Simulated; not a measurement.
# Ni2H: a trial structure relaxed, part 2 of 3

Aim: relax Ni2H from this start, CaC2 type (I4/mmm, No. 139), and see where it ends.

DFT PBE, scalar-relativistic, plane waves, PAW. The steps go on from the part before.

## 3. A loose first relaxation

input.yaml: that of step 2 with these lines changed.

```diff
@@ -6,4 +6,4 @@
   atoms:
-    - { symbol: Ni, position: [0.593, 0.593, 0.0], spin: 2.0 }
-    - { symbol: Ni, position: [0.407, 0.407, 0.0], spin: 2.0 }
+    - { symbol: Ni, position: [0.593, 0.593, 0.0], spin: 0.2 }
+    - { symbol: Ni, position: [0.407, 0.407, 0.0], spin: 0.2 }
     - { symbol: H, position: [0.0, 0.0, 0.0] }
@@ -25 +25,6 @@
   spin_polarized: true
+relax:
+  adjacent_minimum: "off"
+  f_tol: 0.04
+  max_steps: 70
+  cell: { stress_tol: 0.4 }
```

On the command line:

```bash
$ dft run input.yaml --threads 1 --pin off --max-ram 2560MiB --backend cpu --events-out ev --progress --plain --runs-dir out
```

Standard output:

```text
Warning: RAYON_NUM_THREADS=1 ignored (pool sized by the plan → 1); use --threads N
Engine: dft, x86_64-unknown-linux-gnu
Pseudopotentials: kind: paw
Pseudopotential: Ni, paw, valence charge 18, recommended cutoff 420 eV (normal), Ni.paw
Pseudopotential: H, paw, valence charge 1, recommended cutoff 420 eV (normal), H.paw
Functional definition: PBE
  parameter kappa = 0.804
  parameter beta = 0.06672455060314922
  exchange = pbe_x(kappa = kappa, mu = beta*pi^2/3)
  correlation = pbe_c(beta = beta)
Crystal: 3 atoms, lattice volume = 23.559 Å³
Basis set: ecut = 420 eV, 469 PW (Γ), exchange–correlation on 48×48×48 points (8 copies of the dense FFT grid, shifted against one another)
Bands: 23, of which v1, the nominal top of the filled ones, is band 19 counted from 1 (18 counted from 0)
Symmetry: 16 space group operations
Space group: I4/mmm (ITA 139), of the structure as read, at distance tolerance 2.9e-5 Å
Magnetic group: BNS 139.531 (UNI 1191), of the structure as read, at distance tolerance 2.9e-5 Å
k-points: 59 of 512
Non-local potential: Ni, projectors of the file, l = 0: 3, l = 1: 2, l = 2: 3, l = 3: 1
Non-local potential: H, projectors of the file, l = 0: 2, l = 1: 1
PAW form: soft (Blöchl's): semilocal exchange-correlation on the pseudo side does not see the compensation charge
PAW one-centre angular grid: Ni, 590 points (default); XC on 64 Gauss nodes
PAW one-centre angular grid: H, 110 points (default); XC on 64 Gauss nodes
Initial density: superposition of atomic densities (chi_scale 0.1, normalization cell)
Starting moments: Σ|m| = 0.4 μB on 2 of 3 sites
Initial wavefunctions: pseudopotential atomic-orbital guess
Functional: x = pbe(κ = 0.804, μ = 0.2195149727645171), c = pbe(β = 0.06672455060314922)
SCF iter   1: F=—  HF=-11621.536592 eV  |F-HF|=—  |Δ(HF+E_count)|=         —  Δρ=4.44e-1 (↑3.95e-1 ↓4.44e-1)  dr2=1.02e2  dr2_m=1.48e-1  M=0.034 μB ∫|m|=0.036 μB  β_m=0.30  ethr=3.10e-3  ⟨swp⟩=5.1  Hψ=14230  notcnv=0
preconditioner: auto → Kerker (q_TF=auto, 2.941 Å⁻¹)  [metal: Δε(μ)=0.005 eV  Ē_g=16.117 eV  σ=0.100 eV  W_gap=0.03  n_scr=14 (ndim 8)  ℏωp=35.1 eV  f_vac=0.000  D(μ)=0.97/eV (n_scr^D=10)]
spin=Collinear: Kerker preconditioning applied to the charge; magnetization (m = ρ↑ − ρ↓) channel mixes plain (no charge-response kernel on spin).
SCF iter   2: F=—  HF=-11598.272437 eV  |F-HF|=—  |Δ(HF+E_count)|=    2.33e1  Δρ=1.00e-1 (↑9.46e-2 ↓1.00e-1)  dr2=2.29e0  dr2_m=4.70e-3  M=0.259 μB ∫|m|=0.260 μB  β_m=1.00  ethr=3.10e-3  ⟨swp⟩=4.8  Hψ=10408  notcnv=0  defer=48
SCF iter   3: F=—  HF=-11597.893091 eV  |F-HF|=—  |Δ(HF+E_count)|=   3.79e-1  Δρ=6.74e-2 (↑6.74e-2 ↓6.65e-2)  dr2=1.01e0  dr2_m=1.97e-3  M=0.284 μB ∫|m|=0.292 μB  β_m=1.00  ethr=3.10e-3  ⟨swp⟩=2.7  Hψ=4190  notcnv=0  defer=13
SCF iter   4: F=—  HF=-11597.477053 eV  |F-HF|=—  |Δ(HF+E_count)|=   4.16e-1  Δρ=1.14e-2 (↑9.84e-3 ↓1.14e-2)  dr2=3.42e-2  dr2_m=4.45e-4  M=0.283 μB ∫|m|=0.297 μB  β_m=1.00  ethr=2.73e-3  ⟨swp⟩=2.7  Hψ=6254  notcnv=0  defer=11
SCF iter   5: F=—  HF=-11597.482020 eV  |F-HF|=—  |Δ(HF+E_count)|=   4.97e-3  Δρ=8.63e-3 (↑7.79e-3 ↓8.63e-3)  dr2=1.60e-2  dr2_m=2.63e-4  M=0.295 μB ∫|m|=0.310 μB  β_m=1.00  ethr=9.24e-5  ⟨swp⟩=2.8  Hψ=5244  notcnv=0  defer=11
SCF iter   6: F=—  HF=-11597.502003 eV  |F-HF|=—  |Δ(HF+E_count)|=   2.00e-2  Δρ=3.30e-3 (↑2.28e-3 ↓3.30e-3)  dr2=2.29e-3  dr2_m=1.98e-4  M=0.305 μB ∫|m|=0.322 μB  β_m=1.00  ethr=4.32e-5  ⟨swp⟩=2.5  Hψ=5569  notcnv=0  defer=11
SCF iter   7: F=—  HF=-11597.499612 eV  |F-HF|=—  |Δ(HF+E_count)|=   2.39e-3  Δρ=2.49e-3 (↑1.11e-3 ↓2.49e-3)  dr2=1.36e-3  dr2_m=2.91e-4  M=0.319 μB ∫|m|=0.336 μB  β_m=1.00  ethr=6.20e-6  ⟨swp⟩=2.5  Hψ=4760  notcnv=0  defer=11
SCF iter   8: F=—  HF=-11597.498968 eV  |F-HF|=—  |Δ(HF+E_count)|=   6.45e-4  Δρ=1.30e-3 (↑1.26e-3 ↓1.30e-3)  dr2=8.86e-5  dr2_m=3.10e-4  M=0.333 μB ∫|m|=0.351 μB  β_m=1.00  ethr=3.66e-6  ⟨swp⟩=2.1  Hψ=4662  notcnv=0  defer=11
SCF iter   9: F=—  HF=-11597.499288 eV  |F-HF|=—  |Δ(HF+E_count)|=   3.20e-4  Δρ=1.42e-3 (↑1.42e-3 ↓6.93e-4)  dr2=8.59e-5  dr2_m=2.35e-4  M=0.345 μB ∫|m|=0.364 μB  β_m=1.00  ethr=2.39e-7  ⟨swp⟩=2.7  Hψ=5303  notcnv=0  defer=11
SCF iter  10: F=—  HF=-11597.499529 eV  |F-HF|=—  |Δ(HF+E_count)|=   2.41e-4  Δρ=1.28e-3 (↑1.28e-3 ↓8.65e-4)  dr2=3.65e-5  dr2_m=2.47e-4  M=0.358 μB ∫|m|=0.377 μB  β_m=1.00  ethr=2.32e-7  ⟨swp⟩=1.6  Hψ=3290  notcnv=0  defer=11
SCF iter  11: F=—  HF=-11597.499720 eV  |F-HF|=—  |Δ(HF+E_count)|=   1.91e-4  Δρ=1.07e-3 (↑1.01e-3 ↓1.07e-3)  dr2=1.16e-6  dr2_m=2.33e-4  M=0.370 μB ∫|m|=0.390 μB  β_m=1.00  ethr=9.86e-8  ⟨swp⟩=2.3  Hψ=4279  notcnv=0  defer=11
SCF iter  12: F=—  HF=-11597.499931 eV  |F-HF|=—  |Δ(HF+E_count)|=   2.11e-4  Δρ=1.11e-3 (↑9.07e-4 ↓1.11e-3)  dr2=6.80e-6  dr2_m=2.18e-4  M=0.382 μB ∫|m|=0.403 μB  β_m=0.30  ethr=3.13e-9  ⟨swp⟩=3.7  Hψ=6860  notcnv=0  defer=11
Mixer restart at iter 12: flushing history
spin-set hold released at iteration 12 (site moments contracting): the magnetisation degrees of freedom join the quasi-Newton model from the next iteration; the mixer history was flushed
SCF iter  13: F=—  HF=-11597.500373 eV  |F-HF|=—  |Δ(HF+E_count)|=   4.42e-4  Δρ=1.62e-3 (↑1.48e-3 ↓1.62e-3)  dr2=4.13e-6  dr2_m=5.16e-4  M=0.392 μB ∫|m|=0.413 μB  β_m=0.65  ethr=3.13e-9  ⟨swp⟩=3.1  Hψ=6725  notcnv=0  defer=11
SCF iter  14: F=—  HF=-11597.500903 eV  |F-HF|=—  |Δ(HF+E_count)|=   5.30e-4  Δρ=2.32e-3 (↑2.26e-3 ↓2.32e-3)  dr2=1.94e-6  dr2_m=1.13e-3  M=0.410 μB ∫|m|=0.433 μB  β_m=0.03  ethr=3.13e-9  ⟨swp⟩=3.5  Hψ=7225  notcnv=0  defer=11
SCF iter  15: F=—  HF=-11597.500385 eV  |F-HF|=—  |Δ(HF+E_count)|=   5.18e-4  Δρ=8.87e-4 (↑6.99e-4 ↓8.87e-4)  dr2=5.20e-6  dr2_m=1.35e-4  M=0.410 μB ∫|m|=0.434 μB  β_m=0.06  ethr=3.13e-9  ⟨swp⟩=3.1  Hψ=6794  notcnv=0  defer=11
SCF iter  16: F=—  HF=-11597.501587 eV  |F-HF|=—  |Δ(HF+E_count)|=   1.20e-3  Δρ=1.56e-3 (↑1.56e-3 ↓1.17e-3)  dr2=7.36e-5  dr2_m=3.70e-4  M=0.463 μB ∫|m|=0.490 μB  β_m=0.07  ethr=3.13e-9  ⟨swp⟩=4.5  Hψ=8711  notcnv=0  defer=11
SCF iter  17: F=—  HF=-11597.502190 eV  |F-HF|=—  |Δ(HF+E_count)|=   6.03e-4  Δρ=1.68e-3 (↑1.53e-3 ↓1.68e-3)  dr2=5.04e-6  dr2_m=5.55e-4  M=0.507 μB ∫|m|=0.538 μB  β_m=0.22  ethr=3.13e-9  ⟨swp⟩=4.5  Hψ=9044  notcnv=0  defer=11
SCF iter  18: F=—  HF=-11597.503125 eV  |F-HF|=—  |Δ(HF+E_count)|=   9.35e-4  Δρ=9.87e-4 (↑5.83e-4 ↓9.87e-4)  dr2=4.22e-5  dr2_m=1.21e-4  M=0.680 μB ∫|m|=0.730 μB  β_m=0.25  ethr=3.13e-9  ⟨swp⟩=5.5  Hψ=11126  notcnv=0  defer=11
SCF iter  19: F=—  HF=-11597.503181 eV  |F-HF|=—  |Δ(HF+E_count)|=   5.59e-5  Δρ=2.35e-4 (↑1.65e-4 ↓2.35e-4)  dr2=3.37e-6  dr2_m=4.84e-6  M=0.647 μB ∫|m|=0.693 μB  β_m=0.34  ethr=3.13e-9  ⟨swp⟩=3.8  Hψ=8075  notcnv=0  defer=10
SCF iter  20: F=—  HF=-11597.502991 eV  |F-HF|=—  |Δ(HF+E_count)|=   1.90e-4  Δρ=2.07e-4 (↑1.52e-4 ↓2.07e-4)  dr2=2.41e-6  dr2_m=4.86e-6  M=0.659 μB ∫|m|=0.706 μB  β_m=0.61  ethr=3.13e-9  ⟨swp⟩=3.2  Hψ=6008  notcnv=0  defer=10
SCF iter  21: F=—  HF=-11597.502995 eV  |F-HF|=—  |Δ(HF+E_count)|=   3.72e-6  Δρ=7.47e-5 (↑4.29e-5 ↓7.47e-5)  dr2=5.69e-7  dr2_m=1.74e-7  M=0.653 μB ∫|m|=0.699 μB  β_m=0.76  ethr=3.13e-9  ⟨swp⟩=2.2  Hψ=4939  notcnv=0  defer=10
SCF iter  22: F=—  HF=-11597.502995 eV  |F-HF|=—  |Δ(HF+E_count)|=   1.82e-7  Δρ=3.43e-5 (↑2.42e-5 ↓3.43e-5)  dr2=1.07e-7  dr2_m=8.16e-8  M=0.652 μB ∫|m|=0.699 μB  β_m=0.80  ethr=1.54e-9  ⟨swp⟩=2.2  Hψ=4166  notcnv=0  defer=10
iter 23 did not close the SCF: its close was put off for a magnetic moment that had not settled (scf_convergence_deferred on its scf_iter line)
SCF iter  23: F=-11597.502995 eV  HF=-11597.502995 eV  |F-HF|=1.36e-9  |Δ(HF+E_count)|=   7.80e-8  Δρ=8.97e-6 (↑4.74e-6 ↓8.97e-6)  dr2=7.97e-9  dr2_m=2.95e-9  M=0.652 μB ∫|m|=0.699 μB  β_m=0.78  ethr=2.70e-10  ⟨swp⟩=8.2  Hψ=16017  notcnv=0
iter 24 did not close the SCF: its close was put off until two iterations running show no level that it waits for move by more than its bar (scf_convergence_deferred on its scf_iter line)
SCF iter  24: F=-11597.502995 eV  HF=-11597.502995 eV  |F-HF|=1.27e-11  |Δ(HF+E_count)|=   3.43e-9  Δρ=1.46e-6 (↑8.49e-7 ↓1.46e-6)  dr2=2.06e-10  dr2_m=1.45e-10  M=0.652 μB ∫|m|=0.699 μB  β_m=0.89  ethr=2.15e-11  ⟨swp⟩=3.9  Hψ=11070  notcnv=0
SCF iter  25: F=-11597.502995 eV  HF=-11597.502995 eV  |F-HF|=3.64e-12  |Δ(HF+E_count)|=  1.06e-10  Δρ=2.19e-7 (↑1.57e-7 ↓2.19e-7)  dr2=5.62e-12  dr2_m=5.79e-12  M=0.652 μB ∫|m|=0.699 μB  ethr=1.00e-12  ⟨swp⟩=2.4  Hψ=8193  notcnv=0
SCF 1 converged in 25 iterations: F = -11597.502995 eV  dr2 = 5.62e-12
relax step   1: F+E_penalty+E_count = -11597.50299499 eV  Δ(F+E_penalty+E_count) = +0.000e0 eV  max|allowed force component| = 6.313e2 eV/Å  Δτ_max = 0.0000 Å  P = +1331.776 GPa  Ω = 23.559 Å³  (25 SCF iters, dr2 threshold 1.00e-7 eV, accepted)
[... from here on, the SCF cycles and remarks between the steps are left out ...]
relax step   2: F+E_penalty+E_count = -11681.12416533 eV  Δ(F+E_penalty+E_count) = -8.362e1 eV  max|allowed force component| = 4.967e1 eV/Å  Δτ_max = 0.1950 Å  P = +237.136 GPa  Ω = 24.088 Å³  energy of the carried Pulay correction = -3.250e-1 eV  (10 SCF iters, dr2 threshold 3.00e-7 eV, accepted)
relax step   3: F+E_penalty+E_count = -11683.50017333 eV  Δ(F+E_penalty+E_count) = -2.376e0 eV  max|allowed force component| = 4.126e1 eV/Å  Δτ_max = 0.0019 Å  P = +196.424 GPa  Ω = 25.432 Å³  energy of the carried Pulay correction = -1.099e0 eV  (9 SCF iters, dr2 threshold 3.00e-7 eV, accepted)
relax step   4: F+E_penalty+E_count = -11687.41897338 eV  Δ(F+E_penalty+E_count) = -3.919e0 eV  max|allowed force component| = 2.734e1 eV/Å  Δτ_max = 0.0266 Å  P = +138.217 GPa  Ω = 27.624 Å³  energy of the carried Pulay correction = -2.225e0 eV  (10 SCF iters, dr2 threshold 3.00e-7 eV, accepted)
relax step   5: F+E_penalty+E_count = -11690.60094079 eV  Δ(F+E_penalty+E_count) = -3.182e0 eV  max|allowed force component| = 1.452e1 eV/Å  Δτ_max = 0.0464 Å  P = +85.561 GPa  Ω = 30.085 Å³  energy of the carried Pulay correction = -3.325e0 eV  (8 SCF iters, dr2 threshold 3.00e-7 eV, accepted)
relax step   6: F+E_penalty+E_count = -11691.98959351 eV  Δ(F+E_penalty+E_count) = -1.389e0 eV  max|allowed force component| = 5.942e0 eV/Å  Δτ_max = 0.0599 Å  P = +39.077 GPa  Ω = 33.884 Å³  energy of the carried Pulay correction = -4.756e0 eV  (9 SCF iters, dr2 threshold 3.00e-7 eV, accepted)
relax step   7: F+E_penalty+E_count = -11691.84206927 eV  Δ(F+E_penalty+E_count) = +1.475e-1 eV  max|allowed force component| = 2.972e0 eV/Å  Δτ_max = 0.0504 Å  P = +10.954 GPa  Ω = 37.726 Å³  energy of the carried Pulay correction = -5.955e0 eV  (9 SCF iters, dr2 threshold 3.00e-7 eV, accepted)
relax step   8: F+E_penalty+E_count = -11691.79674860 eV  Δ(F+E_penalty+E_count) = +4.532e-2 eV  max|allowed force component| = 1.969e0 eV/Å  Δτ_max = 0.0789 Å  P = -0.048 GPa  Ω = 39.693 Å³  energy of the carried Pulay correction = -6.493e0 eV  (8 SCF iters, dr2 threshold 3.00e-7 eV, accepted)
relax step   9: F+E_penalty+E_count = -11692.08359963 eV  Δ(F+E_penalty+E_count) = -2.869e-1 eV  max|allowed force component| = 1.037e0 eV/Å  Δτ_max = 0.0846 Å  P = +1.771 GPa  Ω = 39.359 Å³  energy of the carried Pulay correction = -6.405e0 eV  (9 SCF iters, dr2 threshold 3.00e-7 eV, accepted)
relax step  10: F+E_penalty+E_count = -11692.23525449 eV  Δ(F+E_penalty+E_count) = -1.517e-1 eV  max|allowed force component| = 2.872e-1 eV/Å  Δτ_max = 0.0796 Å  P = +2.020 GPa  Ω = 39.432 Å³  energy of the carried Pulay correction = -6.424e0 eV  (9 SCF iters, dr2 threshold 3.00e-7 eV, accepted)
relax step  11: F+E_penalty+E_count = -11692.03215212 eV  Δ(F+E_penalty+E_count) = +2.031e-1 eV  max|allowed force component| = 1.044e-1 eV/Å  Δτ_max = 0.0414 Å  P = -2.038 GPa  Ω = 40.284 Å³  energy of the carried Pulay correction = -6.646e0 eV  (9 SCF iters, dr2 threshold 3.00e-7 eV, accepted)
relax step  12: F+E_penalty+E_count = -11692.12003513 eV  Δ(F+E_penalty+E_count) = -8.788e-2 eV  max|allowed force component| = 2.146e-2 eV/Å  Δτ_max = 0.0165 Å  P = +0.541 GPa  Ω = 39.956 Å³  energy of the carried Pulay correction = -6.561e0 eV  (9 SCF iters, dr2 threshold 3.00e-7 eV, accepted)
relax step  13: F+E_penalty+E_count = -11692.10272668 eV  Δ(F+E_penalty+E_count) = +1.731e-2 eV  max|allowed force component| = 4.146e-3 eV/Å  Δτ_max = 0.0019 Å  P = +0.014 GPa  Ω = 40.024 Å³  energy of the carried Pulay correction = -6.579e0 eV  (7 SCF iters, dr2 threshold 3.00e-7 eV, accepted)
relax step  14: F+E_penalty+E_count = -11692.76310715 eV  Δ(F+E_penalty+E_count) = -6.604e-1 eV  max|allowed force component| = 4.483e-2 eV/Å  Δτ_max = 0.0000 Å  P = -17.480 GPa  Ω = 40.024 Å³  stress off target by 1.77e1 GPa  SCF on the basis re-selected at this cell (its energy is not comparable with the rows above)  (9 SCF iters)
relax step  15: F+E_penalty+E_count = -11693.06764054 eV  Δ(F+E_penalty+E_count) = -3.045e-1 eV  max|allowed force component| = 2.208e-2 eV/Å  Δτ_max = 0.0291 Å  P = -16.724 GPa  Ω = 37.199 Å³  energy of the carried Pulay correction = +1.466e-3 eV  (10 SCF iters, dr2 threshold 3.00e-7 eV, accepted)
relax step  16: F+E_penalty+E_count = -11693.47508047 eV  Δ(F+E_penalty+E_count) = -4.074e-1 eV  max|allowed force component| = 1.055e-1 eV/Å  Δτ_max = 0.0366 Å  P = -11.887 GPa  Ω = 32.885 Å³  energy of the carried Pulay correction = +3.926e-3 eV  (11 SCF iters, dr2 threshold 3.00e-7 eV, accepted)
relax step  17: F+E_penalty+E_count = -11693.65682983 eV  Δ(F+E_penalty+E_count) = -1.817e-1 eV  max|allowed force component| = 1.649e-1 eV/Å  Δτ_max = 0.0442 Å  P = -1.044 GPa  Ω = 29.026 Å³  energy of the carried Pulay correction = +6.388e-3 eV  (14 SCF iters, dr2 threshold 3.00e-7 eV, accepted)
relax step  18: F+E_penalty+E_count = -11693.66238986 eV  Δ(F+E_penalty+E_count) = -5.560e-3 eV  max|allowed force component| = 1.612e-1 eV/Å  Δτ_max = 0.0100 Å  P = +0.629 GPa  Ω = 28.681 Å³  energy of the carried Pulay correction = +6.619e-3 eV  (7 SCF iters, dr2 threshold 3.00e-7 eV, accepted)
relax step  19: F+E_penalty+E_count = -11693.66397158 eV  Δ(F+E_penalty+E_count) = -1.582e-3 eV  max|allowed force component| = 1.609e-2 eV/Å  Δτ_max = 0.0075 Å  P = +0.138 GPa  Ω = 28.734 Å³  energy of the carried Pulay correction = +6.583e-3 eV  (12 SCF iters, dr2 threshold 3.00e-7 eV, accepted)
relax step  20: F+E_penalty+E_count = -11693.65812113 eV  Δ(F+E_penalty+E_count) = +5.850e-3 eV  max|allowed force component| = 1.687e-2 eV/Å  Δτ_max = 0.0000 Å  P = +0.090 GPa  Ω = 28.734 Å³  stress off target by 3.17e-1 GPa  SCF on the basis re-selected at this cell (its energy is not comparable with the rows above)  (7 SCF iters)
basis re-selected at this cell: Δ(F+E_penalty+E_count) = +5.850e-3 eV, ΔP = -0.047 GPa vs the last step (what re-selecting the basis moved, of the pressure what is left beyond the Pulay correction that the steps carried, after the strain that the cell walked since its last selection, with what the two solves' SCF thresholds leave and, on support functions, any second-order correction that the steps lacked; it is no measure of the basis error at this ecutwfc). The dense FFT grid was sized anew with the basis: this SCF ran on 24×24×24 points, the steps before it on 27×27×27, so part of this shift can come from that change (see relax.cell in the input reference). This SCF's stress stands 3.17e-1 GPa from its target on what of the cell is left free (relax.cell.stress_tol is 4.00e-1 GPa) and its largest allowed force component is 1.69e-2 eV/Å (relax.f_tol is 4.00e-2 eV/Å): within both. The SCF that opened basis_selection 3 on the relax_step rows held site moments apart from the step before it or from the last such SCF, and the relaxation stands in the state that it held: that need not be the state that the run set out in. Its row bears moments_apart
SCF converged after 7 iterations
Magnetization: 0.0001 μB (18.5000 up, 18.5000 down)
Absolute magnetization: 0.0001 μB (∫|ρ↑−ρ↓|, with the PAW one-centre terms)
Spin contamination: 0.0000 ħ² per cell (⟨S²⟩ above its minimum at these occupations)
Per-site moments (μB) at R_I (Å): [(4.861072393111923e-5, 0.6682545339790168), (4.861072393104884e-5, 0.6682545339790158), (-1.2877855755763801e-6, 0.6682545339790158)]
Free energy (F): -11693.658121 eV
Harris-Foulkes:  -11693.658121 eV  (|F-HF|=3.15e-10)
Internal energy: -11693.641745 eV  (E = F + TS)
E sigma→0 (E₀):  -11693.649933 eV
Entropy (-TS):   -0.016376 eV (-5.459 meV/atom)
Fermi energy:    13.357117 eV
--- Per-component energies (eV) ---
  E_band       = -722.457427
  E_kinetic    = 580.488222
  E_local      = -8015.110263  (includes V_loc(G=0)·N_el)
  E_nonlocal   = 1281.101281
  E_hartree    = 3362.323131
  E_xc         = -176.770681
  E_vxc        = -227.890359  (∫ρ·V_xc dr)
  E_paw        = -3267.763443  (= ΣΔE_a)
  E_vpaw       = -1065.690015  (= ΣTr[D̂ρ^β])
  E_aug_tail   = 0.000121  (compensation charges beyond the density's cutoff)
  E_ewald      = -5457.910114
  E_smearing   = -0.016376  (= −TS)
  E_closure    = -0.000000  (closes the sum)
  Σ components = -11693.658121   (vs F -11693.658121, Δ=0.00e0)
--- Forces (eV/Å), atoms counted from 1 ---
  atom   1  Ni     0.00000000     0.00000000    -0.01687107
  atom   2  Ni     0.00000000     0.00000000     0.01687107
  atom   3  H     -0.00000000     0.00000000     0.00000000
  max |Σ_I F_I| component: 1.11e-16 eV/Å
--- Stress (GPa, compression-positive) ---
       -0.023179       0.000000       0.000000
        0.000000      -0.023179      -0.000000
        0.000000       0.000000       0.316668
  P = ⅓ Tr σ = 0.0901 GPa (0.901 kbar)
--- Band table (eV; the first three rows and the last of 118) ---
  k-point 0 ↑: bands = ["-89.5322", "-89.4622", "-50.0346", "-49.9712", "-49.9712", "-49.9141", "-49.7872", "-49.7872", "4.1021", "9.9642", "10.2437", "10.4227", "10.9120", "10.9120", "12.7334", "12.8398", "12.8398", "13.2445", "14.0300", "17.9398", "24.0673", "24.0673", "25.5222"]
  k-point 1 ↑: bands = ["-89.5282", "-89.4660", "-50.0379", "-49.9751", "-49.9486", "-49.9036", "-49.8191", "-49.7846", "4.5163", "9.9574", "10.4324", "10.4610", "10.7424", "11.3103", "12.2392", "12.8550", "13.0529", "13.1499", "13.7951", "17.3127", "22.5147", "22.8712", "24.8361"]
  k-point 2 ↑: bands = ["-89.5187", "-89.4752", "-50.0453", "-49.9847", "-49.9198", "-49.8963", "-49.8523", "-49.7781", "5.6315", "10.1985", "10.3689", "10.6561", "11.0693", "11.5955", "11.9493", "12.8821", "12.8941", "13.0127", "13.1872", "15.9670", "20.1715", "21.8372", "23.3273"]
  k-point 58 ↓: bands = ["-89.5150", "-89.4790", "-50.0614", "-49.9857", "-49.9857", "-49.8921", "-49.7737", "-49.7737", "7.2592", "8.9991", "9.7226", "10.6252", "11.3861", "12.2153", "12.2153", "12.3029", "12.3029", "13.4260", "13.9254", "14.1274", "19.1551", "19.1551", "20.1701"]
--- Relaxed structure (18 steps of the walk, 18 accepted, 2 SCFs on fresh bases) ---
  F+E_penalty+E_count = -11693.65812113 eV   max|allowed force component| = 1.687e-2 eV/Å   (the final SCF, on the basis selected at the relaxed cell)
  cell:  # Å, volume = 28.7336 Å³
    - [-1.6123309606224585, 1.6123309606224585, 2.7632617003412037]
    - [1.6123309606224585, -1.6123309606224585, 2.7632617003412037]
    - [1.6123309606224585, 1.6123309606224585, -2.7632617003412037]
  atoms:
    - { symbol: Ni, position: [0.7068661663019021, 0.7068661663019021, 1.2026882948381154e-32] }
    - { symbol: Ni, position: [0.2931338336980974, 0.2931338336980974, 1.3782492608067912e-32] }
    - { symbol: H, position: [-7.583241209834121e-18, -7.583241209834149e-18, -2.7513852088667553e-32] }
--- Löwdin populations: 3 sites ---
  site symbol       q [e]    m [muB]
     0     Ni     17.7224     0.0001
     1     Ni     17.7224     0.0001
     2      H      1.1975    -0.0000
  spilling = 0.009665 (of n_electrons = 37.000000)
```

Wall time 3.2 min (1 thread of AMD EPYC 7R43 (Zen 3), shared host); peak memory 0.44 GiB.

Relaxation path:

```
step  E - E(step 1) (eV/cell)  largest force component (eV/Å)  pressure (GPa)  volume (Å³)
   1                   0.0000                        631.2784         1331.78        23.56
   2                 -83.6212                         49.6720          237.14        24.09
   3                 -85.9972                         41.2562          196.42        25.43
   4                 -89.9160                         27.3365          138.22        27.62
   5                 -93.0979                         14.5219           85.56        30.08
   6                 -94.4866                          5.9421           39.08        33.88
   7                 -94.3391                          2.9719           10.95        37.73
   8                 -94.2938                          1.9691           -0.05        39.69
   9                 -94.5806                          1.0371            1.77        39.36
  10                 -94.7323                          0.2872            2.02        39.43
  11                 -94.5292                          0.1044           -2.04        40.28
  12                 -94.6170                          0.0215            0.54        39.96
  13                 -94.5997                          0.0041            0.01        40.02
  14                 -95.2601                          0.0448          -17.48        40.02
  15                 -95.5646                          0.0221          -16.72        37.20
  16                 -95.9721                          0.1055          -11.89        32.88
  17                 -96.1538                          0.1649           -1.04        29.03
  18                 -96.1594                          0.1612            0.63        28.68
  19                 -96.1610                          0.0161            0.14        28.73
  20                 -96.1551                          0.0169            0.09        28.73
```

Step 1 is the start. Steps 14, 20 each repeat the geometry before them on a plane-wave basis chosen anew, so the energy can jump there without any move. The walk judges its steps with a correction for the finite basis (Pulay term) that this column leaves out, so accepted steps can climb here and lower ones be refused.

Lengths and angles in the start's conventional setting:

|  | before | after | change |
| --- | --- | --- | --- |
| a (Å) | 3.063 | 3.225 | +5.3 % |
| b (Å) | 3.063 | 3.225 | +5.3 % |
| c (Å) | 5.023 | 5.527 | +10.0 % |
| volume (Å³/atom) | 7.85 | 9.58 | +22.0 % |
| shortest distance (Å) | 0.934 | 1.620 | +73.4 % |
| space group (0.01 Å) | I4/mmm | I4/mmm | same |

The run keeps the 16 symmetry operations of the start, so it could not have lowered the symmetry.

Per atom:

| atom | Löwdin electrons |
| --- | --- |
| Ni1 | 17.72 |
| Ni2 | 17.72 |
| H3 | 1.20 |

The Löwdin counts miss 0.36 of the 37 electrons, which the atomic orbitals do not span, so they are no charges.

(Part 2 of 3 ends here.)
